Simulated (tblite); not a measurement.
# C3H8AlN (SMILES [NH2][AlH][CH]1CC1): IPEA1-xTB (ALPB acetonitrile)

What is the adiabatic singlet–triplet gap of C3H8AlN at IPEA1-xTB (ALPB acetonitrile)? 

Program for the calculation: tblite 0.8.0.

3 further runs of the same task are left out: 3 set aside as unsound or not needed.

### 1 The structure to begin with

C3H8AlN: 13 atoms, total charge 0, spin state singlet. SMILES: `[NH2][AlH][CH]1CC1`. Geometry: a rough force-field guess. This is one conformer, not always the lowest. The run starts from this shape.

Bond lengths: N1–Al2 1.881 Å, Al2–C3 1.984 Å, C3–C4 1.549 Å, C3–C5 1.552 Å, C4–C5 1.500 Å, N1–H6 1.111 Å, N1–H7 1.012 Å, Al2–H8 1.570 Å, C3–H9 1.177 Å, C4–H10 1.062 Å, C4–H11 1.150 Å, C5–H12 1.077 Å, C5–H13 1.068 Å. Some angles: N1–Al2–C3 119.1°, Al2–C3–C4 120.4°, Al2–C3–C5 115.2°, C4–C3–C5 57.9°, C3–C4–C5 61.1°, C3–C5–C4 61.0°, N1–Al2–H8 121.8°, C3–Al2–H8 119.0°, Al2–N1–H6 105.8°, Al2–N1–H7 109.6°.

### 2 A geometry optimisation at IPEA1-xTB (ALPB acetonitrile)

The input, xtb_job.py:

```python
import json
import numpy as np
from ase.io.zmatrix import parse_zmatrix
from tblite.ase import TBLite
from ase.units import Hartree
from ase.units import Debye
from ase.optimize import BFGSLineSearch

atoms = parse_zmatrix("""
N
Al 1 1.881109
C 2 1.983975 1 119.12824
C 3 1.548996 2 120.36913 1 8.45239
C 4 1.500137 3 61.14785 2 -102.37236
H 1 1.110964 2 105.81475 3 -61.22286
H 1 1.011606 6 106.58594 2 -116.63553
H 2 1.569628 1 121.81248 7 -123.72377
H 3 1.176811 4 111.71381 5 102.22166
H 4 1.06234 5 118.55766 3 104.79014
H 4 1.149921 10 124.27172 5 -151.48366
H 5 1.076536 4 116.82102 10 -148.80795
H 5 1.067527 12 123.85142 4 -141.30917
""")
start = atoms.get_positions()

atoms.calc = TBLite(
    method="IPEA1-xTB",
    charge=0,
    spin_polarization=1.0,
    solvation=("alpb", "acetonitrile"),
    verbosity=0,
)
opt = BFGSLineSearch(atoms, trajectory="opt.traj", logfile="-")
done = opt.run(fmax=0.05, steps=200)
print("converged:", done, "after", opt.nsteps, "steps")
print(f"Energy: {atoms.get_potential_energy() / Hartree:.6f} Eh")
print(f"Dipole: {np.linalg.norm(atoms.get_dipole_moment()) / Debye:.4f} D")
for a, q in zip(atoms, atoms.get_charges()):
    print(f"{a.symbol}{a.index + 1} {q:+.4f}")
print("Final positions (angstrom):")
for a in atoms:
    print(f"{a.symbol:<2} {a.x:12.6f} {a.y:12.6f} {a.z:12.6f}")
print(f"largest displacement {np.linalg.norm(atoms.positions - start, axis=1).max():.4f} angstrom")
json.dump(dict(energy=atoms.get_potential_energy(), forces=atoms.get_forces().tolist(), dipole=atoms.get_dipole_moment().tolist(), charges=atoms.get_charges().tolist(),
               symbols=atoms.get_chemical_symbols(), start=start.tolist(), final=atoms.positions.tolist(), success=bool(done)), open("results.json", "w"))
```

Run with:

```
$ python xtb_job.py
```

Output, cut to the lines that bear on the results:

```text
Step[ FC]     Time          Energy          fmax
BFGSLineSearch:    0[  0] hh:mm:ss     -456.851235       3.7382
BFGSLineSearch:    1[  2] hh:mm:ss     -457.261569       1.5777
BFGSLineSearch:    2[  4] hh:mm:ss     -457.426693       1.5557
BFGSLineSearch:    3[  6] hh:mm:ss     -457.530825       0.6544
BFGSLineSearch:    4[  8] hh:mm:ss     -457.554036       0.4900
BFGSLineSearch:    5[ 10] hh:mm:ss     -457.578962       0.6131
BFGSLineSearch:    6[ 12] hh:mm:ss     -457.598178       0.4675
BFGSLineSearch:    7[ 14] hh:mm:ss     -457.608396       0.3702
BFGSLineSearch:    8[ 16] hh:mm:ss     -457.616020       0.3155
BFGSLineSearch:    9[ 18] hh:mm:ss     -457.622829       0.4186
BFGSLineSearch:   10[ 20] hh:mm:ss     -457.633340       0.2681
BFGSLineSearch:   11[ 22] hh:mm:ss     -457.637422       0.3635
BFGSLineSearch:   12[ 24] hh:mm:ss     -457.647027       0.4761
BFGSLineSearch:   13[ 26] hh:mm:ss     -457.650730       0.2865
BFGSLineSearch:   14[ 28] hh:mm:ss     -457.656828       0.2257
BFGSLineSearch:   15[ 29] hh:mm:ss     -457.670944       0.2352
BFGSLineSearch:   16[ 31] hh:mm:ss     -457.680799       0.5572
BFGSLineSearch:   17[ 33] hh:mm:ss     -457.693682       0.3615
BFGSLineSearch:   18[ 35] hh:mm:ss     -457.699563       0.4566
BFGSLineSearch:   19[ 36] hh:mm:ss     -457.712936       0.4814
BFGSLineSearch:   20[ 37] hh:mm:ss     -457.728971       0.6130
BFGSLineSearch:   21[ 38] hh:mm:ss     -457.742804       0.3464
BFGSLineSearch:   22[ 39] hh:mm:ss     -457.750191       0.2261
BFGSLineSearch:   23[ 40] hh:mm:ss     -457.754520       0.3144
BFGSLineSearch:   24[ 42] hh:mm:ss     -457.759128       0.2641
BFGSLineSearch:   25[ 43] hh:mm:ss     -457.762430       0.1513
BFGSLineSearch:   26[ 44] hh:mm:ss     -457.764298       0.2128
[... 15 lines of this table left out ...]
BFGSLineSearch:   42[ 68] hh:mm:ss     -458.008858       0.2930
BFGSLineSearch:   43[ 69] hh:mm:ss     -458.017514       0.2279
BFGSLineSearch:   44[ 70] hh:mm:ss     -458.033364       0.2741
BFGSLineSearch:   45[ 71] hh:mm:ss     -458.041416       0.1698
BFGSLineSearch:   46[ 72] hh:mm:ss     -458.043704       0.0757
BFGSLineSearch:   47[ 73] hh:mm:ss     -458.044334       0.0948
BFGSLineSearch:   48[ 75] hh:mm:ss     -458.045383       0.0883
BFGSLineSearch:   49[ 77] hh:mm:ss     -458.046921       0.1869
BFGSLineSearch:   50[ 78] hh:mm:ss     -458.048816       0.0915
BFGSLineSearch:   51[ 79] hh:mm:ss     -458.050058       0.1599
BFGSLineSearch:   52[ 80] hh:mm:ss     -458.051502       0.1344
BFGSLineSearch:   53[ 81] hh:mm:ss     -458.052199       0.0601
BFGSLineSearch:   54[ 82] hh:mm:ss     -458.052621       0.0485
converged: True after 54 steps
Energy: -16.833123 Eh
Dipole: 1.1207 D
N1 -0.4023
Al2 +0.2494
C3 -0.0932
C4 -0.0501
C5 -0.0503
H6 +0.1666
H7 +0.1622
H8 -0.1086
H9 +0.0177
H10 +0.0260
H11 +0.0264
H12 +0.0304
H13 +0.0257
Final positions (angstrom):
N      0.182121     0.101603    -0.077025
Al     1.896920     0.135993     0.414362
C      2.868728     1.736308    -0.136871
C      2.352931     3.144844     0.174960
C      2.328800     2.657096    -1.232299
H     -0.517673    -0.625038     0.105643
H     -0.328704     0.788398    -0.642308
H      2.381187    -1.047404     1.194108
H      3.965210     1.728749    -0.145762
H      3.076564     3.908213     0.433383
H      1.401015     3.261802     0.686462
H      1.357088     2.449518    -1.672381
H      3.030977     3.094134    -1.931486
largest displacement 1.4268 angstrom
```

It took 3.6 s on 1 thread of AMD EPYC (Zen 3), shared host.

The path in brief:

```
step  energy from the first frame kept (eV)  largest force (eV/Å)
   0                                 0.0000                3.7382
   3                                -0.6796                0.6544
   6                                -0.7469                0.4675
   9                                -0.7716                0.4186
  12                                -0.7958                0.4761
  15                                -0.8197                0.2352
  18                                -0.8483                0.4566
  21                                -0.8916                0.3464
  24                                -0.9079                0.2641
  27                                -0.9151                0.1592
  30                                -0.9559                0.5367
  33                                -1.0452                0.8878
  36                                -1.0975                0.5143
  39                                -1.1372                0.4084
  42                                -1.1576                0.2930
  45                                -1.1902                0.1698
  48                                -1.1941                0.0883
  51                                -1.1988                0.1599
  54                                -1.2014                0.0485
```

After the run. Bond lengths: N1–Al2 1.784 Å, Al2–C3 1.952 Å, C3–C4 1.532 Å, C3–C5 1.529 Å, C4–C5 1.490 Å, N1–H6 1.025 Å, N1–H7 1.026 Å, Al2–H8 1.498 Å, C3–H9 1.097 Å, C4–H10 1.083 Å, C4–H11 1.087 Å, C5–H12 1.087 Å, C5–H13 1.083 Å. Some angles: N1–Al2–C3 114.6°, Al2–C3–C4 121.9°, Al2–C3–C5 121.3°, C4–C3–C5 58.2°, C3–C4–C5 60.8°, C3–C5–C4 61.0°, N1–Al2–H8 116.0°, C3–Al2–H8 129.3°, Al2–N1–H6 128.4°, Al2–N1–H7 128.1°.

### 3 The triplet

The input, calc.py:

```python
# IPEA1-xTB geometry optimisation with ASE
import json
import numpy as np
from ase.io.zmatrix import parse_zmatrix
from tblite.ase import TBLite
from ase.units import Hartree
from ase.units import Debye
from ase.optimize import BFGSLineSearch

molecule = parse_zmatrix("""
N
Al 1 1.881109
C 2 1.983975 1 119.12824
C 3 1.548996 2 120.36913 1 8.45239
C 4 1.500137 3 61.14785 2 -102.37236
H 1 1.110964 2 105.81475 3 -61.22286
H 1 1.011606 6 106.58594 2 -116.63553
H 2 1.569628 1 121.81248 7 -123.72377
H 3 1.176811 4 111.71381 5 102.22166
H 4 1.06234 5 118.55766 3 104.79014
H 4 1.149921 10 124.27172 5 -151.48366
H 5 1.076536 4 116.82102 10 -148.80795
H 5 1.067527 12 123.85142 4 -141.30917
""")
start = molecule.get_positions()

molecule.calc = TBLite(
    method="IPEA1-xTB",
    multiplicity=3,
    spin_polarization=1.0,
    solvation=("alpb", "acetonitrile"),
    verbosity=0,
)
opt = BFGSLineSearch(molecule, trajectory="opt.traj", logfile="-")
done = opt.run(fmax=0.05, steps=200)
print("converged:", done, "after", opt.nsteps, "steps")
print(f"Potential energy: {molecule.get_potential_energy() / Hartree:.6f} Eh")
print(f"Dipole: {np.linalg.norm(molecule.get_dipole_moment()) / Debye:.4f} D")
print("Charges:", np.round(molecule.get_charges(), 4))
print("Final positions (angstrom):")
for a in molecule:
    print(f"{a.symbol:<2} {a.x:12.6f} {a.y:12.6f} {a.z:12.6f}")
print(f"largest displacement {np.linalg.norm(molecule.positions - start, axis=1).max():.4f} angstrom")
json.dump(dict(energy=molecule.get_potential_energy(), forces=molecule.get_forces().tolist(), dipole=molecule.get_dipole_moment().tolist(), charges=molecule.get_charges().tolist(),
               symbols=molecule.get_chemical_symbols(), start=start.tolist(), final=molecule.positions.tolist(), success=bool(done)), open("results.json", "w"))
```

Run with:

```
$ python calc.py
```

Output:

```text
Step[ FC]     Time          Energy          fmax
BFGSLineSearch:    0[  0] hh:mm:ss     -452.307549       4.0101
BFGSLineSearch:    1[  2] hh:mm:ss     -452.849057       1.8437
BFGSLineSearch:    2[  4] hh:mm:ss     -453.019680       1.2182
BFGSLineSearch:    3[  6] hh:mm:ss     -453.134821       1.7489
BFGSLineSearch:    4[  8] hh:mm:ss     -453.262523       1.7183
BFGSLineSearch:    5[ 10] hh:mm:ss     -453.342931       0.8560
BFGSLineSearch:    6[ 11] hh:mm:ss     -453.454774       2.3824
BFGSLineSearch:    7[ 13] hh:mm:ss     -453.549797       1.7131
BFGSLineSearch:    8[ 14] hh:mm:ss     -453.738414       2.5382
BFGSLineSearch:    9[ 16] hh:mm:ss     -453.876853       1.4905
BFGSLineSearch:   10[ 18] hh:mm:ss     -454.003353       1.7047
BFGSLineSearch:   11[ 19] hh:mm:ss     -454.199881       1.5526
BFGSLineSearch:   12[ 21] hh:mm:ss     -454.248768       1.5808
BFGSLineSearch:   13[ 22] hh:mm:ss     -454.319597       0.9714
BFGSLineSearch:   14[ 24] hh:mm:ss     -454.389868       1.0638
BFGSLineSearch:   15[ 25] hh:mm:ss     -454.441192       0.6392
BFGSLineSearch:   16[ 27] hh:mm:ss     -454.459891       0.7564
BFGSLineSearch:   17[ 29] hh:mm:ss     -454.482952       0.7078
BFGSLineSearch:   18[ 30] hh:mm:ss     -454.508061       0.4512
BFGSLineSearch:   19[ 32] hh:mm:ss     -454.525335       0.3965
BFGSLineSearch:   20[ 33] hh:mm:ss     -454.543444       0.3317
BFGSLineSearch:   21[ 34] hh:mm:ss     -454.551129       0.4526
BFGSLineSearch:   22[ 35] hh:mm:ss     -454.559674       0.2029
BFGSLineSearch:   23[ 36] hh:mm:ss     -454.567330       0.2769
BFGSLineSearch:   24[ 37] hh:mm:ss     -454.575338       0.5962
BFGSLineSearch:   25[ 39] hh:mm:ss     -454.581135       0.1984
BFGSLineSearch:   26[ 40] hh:mm:ss     -454.587398       0.2281
BFGSLineSearch:   27[ 41] hh:mm:ss     -454.592758       0.2606
BFGSLineSearch:   28[ 42] hh:mm:ss     -454.596373       0.1278
BFGSLineSearch:   29[ 43] hh:mm:ss     -454.599709       0.2054
BFGSLineSearch:   30[ 44] hh:mm:ss     -454.602159       0.2184
BFGSLineSearch:   31[ 45] hh:mm:ss     -454.604215       0.1166
BFGSLineSearch:   32[ 47] hh:mm:ss     -454.606896       0.1395
BFGSLineSearch:   33[ 48] hh:mm:ss     -454.607603       0.1549
BFGSLineSearch:   34[ 50] hh:mm:ss     -454.608617       0.0565
BFGSLineSearch:   35[ 51] hh:mm:ss     -454.609020       0.0434
converged: True after 35 steps
Potential energy: -16.706573 Eh
Dipole: 2.9618 D
Charges: [-0.3776  0.1071 -0.0547 -0.0396 -0.0387  0.1599  0.1631 -0.1356  0.0382
  0.0405  0.0462  0.0496  0.0416]
Final positions (angstrom):
N      0.229760     0.220048     0.102291
Al     1.971118    -0.159193     0.658165
C      2.813052     1.743474     0.128012
C      2.112718     3.068130     0.215642
C      2.452803     2.475651    -1.131424
H     -0.658216     0.070056     0.589683
H     -0.032845     0.836871    -0.675999
H      2.627533    -0.757558    -0.693305
H      3.874086     1.737567     0.388279
H      2.679948     3.921550     0.570459
H      1.060655     3.116389     0.469398
H      1.614543     2.140711    -1.732941
H      3.250012     2.920522    -1.717475
largest displacement 0.8530 angstrom
```

Run time: 2.5 s. Hardware: 1 thread of AMD EPYC (Zen 3), shared host.

Steps, from the record of the run:

```
step  energy from the first frame kept (eV)  largest force (eV/Å)
   0                                 0.0000                4.0101
   2                                -0.7121                1.2182
   4                                -0.9550                1.7183
   6                                -1.1472                2.3824
   8                                -1.4309                2.5382
  10                                -1.6958                1.7047
  12                                -1.9412                1.5808
  14                                -2.0823                1.0638
  16                                -2.1523                0.7564
  18                                -2.2005                0.4512
  20                                -2.2359                0.3317
  22                                -2.2521                0.2029
  24                                -2.2678                0.5962
  26                                -2.2798                0.2281
  28                                -2.2888                0.1278
  30                                -2.2946                0.2184
  32                                -2.2993                0.1395
  34                                -2.3011                0.0565
  35                                -2.3015                0.0434
```

After the run. Bond lengths: N1–Al2 1.867 Å, Al2–C3 2.147 Å, C3–C4 1.501 Å, C3–C5 1.501 Å, C4–C5 1.510 Å, N1–H6 1.024 Å, N1–H7 1.027 Å, Al2–H8 1.617 Å, C3–H9 1.093 Å, C4–H10 1.084 Å, C4–H11 1.083 Å, C5–H12 1.085 Å, C5–H13 1.085 Å. Some angles: N1–Al2–C3 96.4°, Al2–C3–C4 125.8°, Al2–C3–C5 123.1°, C4–C3–C5 60.4°, C3–C4–C5 59.8°, C3–C5–C4 59.8°, N1–Al2–H8 101.8°, C3–Al2–H8 87.8°, Al2–N1–H6 129.6°, Al2–N1–H7 125.9°.

### 4 Outcome

Level: IPEA1-xTB (ALPB acetonitrile).

```
                                                              quantity         value
                                      singlet: total energy at the end  -16.83312 Eh
                                                singlet: dipole moment        1.12 D
                                      triplet: total energy at the end  -16.70657 Eh
                                                triplet: dipole moment        2.96 D
adiabatic energy of the triplet above the singlet (no zero-point term)      3.444 eV
```

**Reading.** The adiabatic energy of the triplet above the singlet (no zero-point term) is 3.44 eV (79 kcal/mol). The optimisation (singlet) took 54 steps and changed the energy by -1.201 eV. Mulliken charges (singlet) run from -0.40 on N1 to +0.25 on Al2. The optimisation (triplet) took 35 steps and changed the energy by -2.301 eV.
